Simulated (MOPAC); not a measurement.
**CH4SZn (SMILES [CH3][Zn][SH]): MNDO**

Aim: the adiabatic ionisation energy of CH4SZn at MNDO, from 2 runs. 

The calculation is run with MOPAC 23.2.5.

3 further runs of the same task are left out: 3 set aside as unsound or not needed.

## 1. The molecule

The species is CH4SZn (7 atoms), meant as a singlet with charge 0. As SMILES, `[CH3][Zn][SH]`. All atoms were displaced at random from a relaxed shape. The run starts from this shape.

Bond lengths: C1–Zn2 1.939 Å, Zn2–S3 2.185 Å, C1–H4 1.081 Å, C1–H5 1.121 Å, C1–H6 1.083 Å, S3–H7 1.343 Å. Angles: C1–Zn2–S3 178.2°, Zn2–C1–H4 111.8°, Zn2–C1–H5 109.1°, Zn2–C1–H6 111.4°, Zn2–S3–H7 92.0°, H4–C1–H5 108.0°, H4–C1–H6 108.6°, H5–C1–H6 107.7°.

## 2. A structure relaxation at MNDO

ch4szn.mop reads:

```
CYCLES=300 DISP EF SINGLET GRADIENTS MULLIK GNORM=0.02 MNDO THREADS=1 AUX(PRECISION=6)
job CH4SZn

C     -1.038519 +1     0.688906 +1    -0.387974 +1
Zn     0.361358 +1    -0.394313 +1     0.404037 +1
S      1.896582 +1    -1.630623 +1     1.346431 +1
H     -1.932571 +1     0.112076 +1    -0.581332 +1
H     -0.674663 +1     1.102120 +1    -1.364241 +1
H     -1.297920 +1     1.527116 +1     0.247472 +1
H      2.731695 +1    -1.470433 +1     0.307222 +1
```

The run is started by

```
mopac ch4szn.mop
```

ch4szn.out, cut to the lines that bear on the results:

```text
MOPAC v23.2.5
MNDO CALCULATION RESULTS
[...]
 *  GNORM      - EXIT WHEN GRADIENT NORM DROPS BELOW 0.020
[...]
           Empirical Formula: C H4 Zn S  =     7 atoms
      MOLECULAR POINT GROUP   :   Cs
[...]
 CYCLE:     1 TIME:   0.008 TIME LEFT:  2.00D  GRAD.:    73.237 HEAT:  30.00835
[...]
 CYCLE:    41 TIME:   0.000 TIME LEFT:  2.00D  GRAD.:     0.019 HEAT:  26.32007
[...]
     SCF FIELD WAS ACHIEVED
[...]
                              SUM =         26.32007 KCAL/MOL = FINAL HEAT OF FORMATION
          TOTAL ENERGY            =       -443.55514 EV
          ELECTRONIC ENERGY       =       -971.14967 EV
          CORE-CORE REPULSION     =        527.59454 EV
          COSMO AREA              =        106.30 SQUARE ANGSTROMS
          COSMO VOLUME            =         84.20 CUBIC ANGSTROMS
          GRADIENT NORM           =          0.01941          =       0.00733 PER ATOM
          IONIZATION POTENTIAL    =          9.784172 EV
          HOMO LUMO ENERGIES (EV) =         -9.784  0.353
          NO. OF FILLED LEVELS    =          8
          MOLECULAR WEIGHT        =        113.4826         POINT GROUP:  Cs
[...]
                             CARTESIAN COORDINATES
   1    C       -1.005618532     0.661600101    -0.360188252
   2   Zn        0.367069479    -0.386803456     0.383151680
   3    S        1.845748687    -1.582256751     1.303833456
   4    H       -1.920064485     0.056040188    -0.531447281
   5    H       -0.694414678     1.092280168    -1.334993023
   6    H       -1.273828831     1.501811043     0.313935242
   7    H        2.841969345    -1.618254243     0.474165414
           Empirical Formula: C H4 Zn S  =     7 atoms
      MOLECULAR POINT GROUP   :   Cs
[...]
              NET ATOMIC CHARGES AND DIPOLE CONTRIBUTIONS
  ATOM NO.   TYPE          CHARGE      No. of ELECS.   s-Pop       p-Pop
    1          C          -0.125903        4.1259     1.24858     2.87733
    2         Zn           0.361911        1.6381     0.83056     0.80753
    3          S          -0.236763        6.2368     1.81032     4.42644
    4          H          -0.001628        1.0016     1.00163
    5          H          -0.004754        1.0048     1.00475
    6          H          -0.001436        1.0014     1.00144
    7          H           0.008574        0.9914     0.99143
 DIPOLE           X         Y         Z       TOTAL
 POINT-CHG.    -0.696     0.624    -0.547     1.083
 HYBRID         0.394     0.472    -1.241     1.385
 SUM           -0.302     1.096    -1.788     2.119
[...]
 * JOB ENDED NORMALLY *
[...]
```

Wall time 0.12 s (1 thread of Arm Neoverse V2, shared host).

The path in brief:

```
step  energy from the first frame kept (eV)  largest force (eV/Å)
   0                                 0.0000                1.8021
   2                                -0.0955                0.7321
   4                                -0.1320                0.3248
   6                                -0.1517                0.2985
   8                                -0.1551                0.0950
  10                                -0.1570                0.0639
  12                                -0.1585                0.0440
  14                                -0.1588                0.0288
  16                                -0.1590                0.0284
  18                                -0.1592                0.0415
  20                                -0.1596                0.0222
  22                                -0.1597                0.0280
  24                                -0.1598                0.0106
  26                                -0.1599                0.0061
  28                                -0.1599                0.0039
  30                                -0.1599                0.0066
  32                                -0.1599                0.0014
  34                                -0.1599                0.0006
  36                                -0.1599                0.0006
  38                                -0.1599                0.0007
  40                                -0.1599                0.0005
```

After the run. Bond lengths: C1–Zn2 1.880 Å, Zn2–S3 2.113 Å, C1–H4 1.110 Å, C1–H5 1.110 Å, C1–H6 1.110 Å, S3–H7 1.297 Å. Angles: C1–Zn2–S3 177.1°, Zn2–C1–H4 111.0°, Zn2–C1–H5 111.0°, Zn2–C1–H6 111.0°, Zn2–S3–H7 105.9°, H4–C1–H5 107.9°, H4–C1–H6 107.9°, H5–C1–H6 107.9°.

## 3. The doublet cation: a geometry optimisation at MNDO

run.mop reads:

```
GNORM=0.05 CYCLES=300 DISP CHARGE=1 MNDO AUX(PRECISION=6) THREADS=1


C     -1.005619 1     0.661600 1    -0.360188 1
Zn     0.367069 1    -0.386803 1     0.383152 1
S      1.845749 1    -1.582257 1     1.303833 1
H     -1.920064 1     0.056040 1    -0.531447 1
H     -0.694415 1     1.092280 1    -1.334993 1
H     -1.273829 1     1.501811 1     0.313935 1
H      2.841969 1    -1.618254 1     0.474165 1
```

The run is started by

```
mopac run.mop
```

run.out, cut to the lines that bear on the results:

```text
MOPAC v23.2.5
MNDO CALCULATION RESULTS
[...]
 *  GNORM      - EXIT WHEN GRADIENT NORM DROPS BELOW 0.050
[...]
           Empirical Formula: C H4 Zn S  =     7 atoms
      MOLECULAR POINT GROUP   :   Cs
[...]
 CYCLE:     1 TIME:   0.008 TIME LEFT:  2.00D  GRAD.:    81.808 HEAT:  240.7258
[...]
 CYCLE:    36 TIME:   0.000 TIME LEFT:  2.00D  GRAD.:     0.049 HEAT:  234.4059
[...]
     SCF FIELD WAS ACHIEVED
[...]
                              SUM =        234.40592 KCAL/MOL = FINAL HEAT OF FORMATION
          TOTAL ENERGY            =       -434.53168 EV
          ELECTRONIC ENERGY       =       -947.11267 EV
          CORE-CORE REPULSION     =        512.58099 EV
          COSMO AREA              =        109.09 SQUARE ANGSTROMS
          COSMO VOLUME            =         86.48 CUBIC ANGSTROMS
          GRADIENT NORM           =          0.04889          =       0.01848 PER ATOM
          IONIZATION POTENTIAL    =         16.152197 EV
          ALPHA SOMO LUMO (EV)    =        -16.205 -6.184
          BETA  SOMO LUMO (EV)    =        -16.152 -8.187
          NO. OF ALPHA ELECTRONS  =          8
          NO. OF BETA  ELECTRONS  =          7
          MOLECULAR WEIGHT        =        113.4826         POINT GROUP:  Cs
[...]
              NET ATOMIC CHARGES AND DIPOLE CONTRIBUTIONS
  ATOM NO.   TYPE          CHARGE      No. of ELECS.   s-Pop       p-Pop
    1          C           0.011788        3.9882     1.24086     2.74736
    2         Zn           0.402585        1.5974     0.93776     0.65966
    3          S           0.392275        5.6077     1.86624     3.74148
    4          H           0.049663        0.9503     0.95034
    5          H           0.047085        0.9529     0.95291
    6          H           0.050123        0.9499     0.94988
    7          H           0.046481        0.9535     0.95352
 DIPOLE           X         Y         Z       TOTAL
 POINT-CHG.     1.064    -0.701     0.297     1.309
 HYBRID         1.582    -0.614    -0.191     1.708
 SUM            2.646    -1.316     0.107     2.957
[...]
                    (S**2)  =    0.758158
[...]
 * JOB ENDED NORMALLY *
[...]
```

Wall time 0.1 s (1 thread of Arm Neoverse V2, shared host).

The path in brief:

```
step  energy from the first frame kept (eV)  largest force (eV/Å)
   0                                 0.0000                2.5621
   2                                -0.2048                1.2632
   4                                -0.2305                0.5678
   6                                -0.2473                0.6624
   8                                -0.2637                0.1277
  10                                -0.2688                0.1004
  12                                -0.2721                0.0914
  14                                -0.2735                0.0274
  16                                -0.2736                0.0146
  18                                -0.2737                0.0079
  20                                -0.2737                0.0079
  22                                -0.2737                0.0071
  24                                -0.2738                0.0242
  26                                -0.2737                0.0441
  28                                -0.2739                0.0167
  30                                -0.2741                0.0065
  32                                -0.2740                0.0055
  34                                -0.2741                0.0021
  35                                -0.2741                0.0014
```

After the run. Bond lengths: C1–Zn2 1.889 Å, Zn2–S3 2.346 Å, C1–H4 1.108 Å, C1–H5 1.108 Å, C1–H6 1.108 Å, S3–H7 1.305 Å. Angles: C1–Zn2–S3 176.0°, Zn2–C1–H4 108.4°, Zn2–C1–H5 108.7°, Zn2–C1–H6 108.5°, Zn2–S3–H7 106.3°, H4–C1–H5 110.4°, H4–C1–H6 110.4°, H5–C1–H6 110.4°.

## 4. What came out

At MNDO:

| quantity | value |
| --- | --- |
| run 1, MNDO: total energy at the end | -16.30035 Eh |
| run 1, MNDO: dipole moment | 2.12 D |
| run 1, MNDO: HOMO energy | -9.78 eV |
| run 1, MNDO: LUMO energy | 0.35 eV |
| run 1, MNDO: HOMO–LUMO gap | 10.14 eV |
| run 1, MNDO: heat of formation | 26.3 kcal/mol |
| doublet cation: total energy at the end | -15.96874 Eh |
| doublet cation: HOMO energy (over α and β) | -16.15 eV |
| doublet cation: LUMO energy (over α and β) | -8.19 eV |
| doublet cation: heat of formation | 234.4 kcal/mol |
| doublet cation: ⟨S²⟩ | 0.758 |
| adiabatic ionisation energy (to the doublet cation, no zero-point term) | 9.023 eV |

In words: The adiabatic ionisation energy (to the doublet cation, no zero-point term) is 9.02 eV (871 kJ/mol). The optimisation (run 1, MNDO) took 40 steps and changed the energy by -0.160 eV. The optimisation (doublet cation) took 35 steps and changed the energy by -0.274 eV.
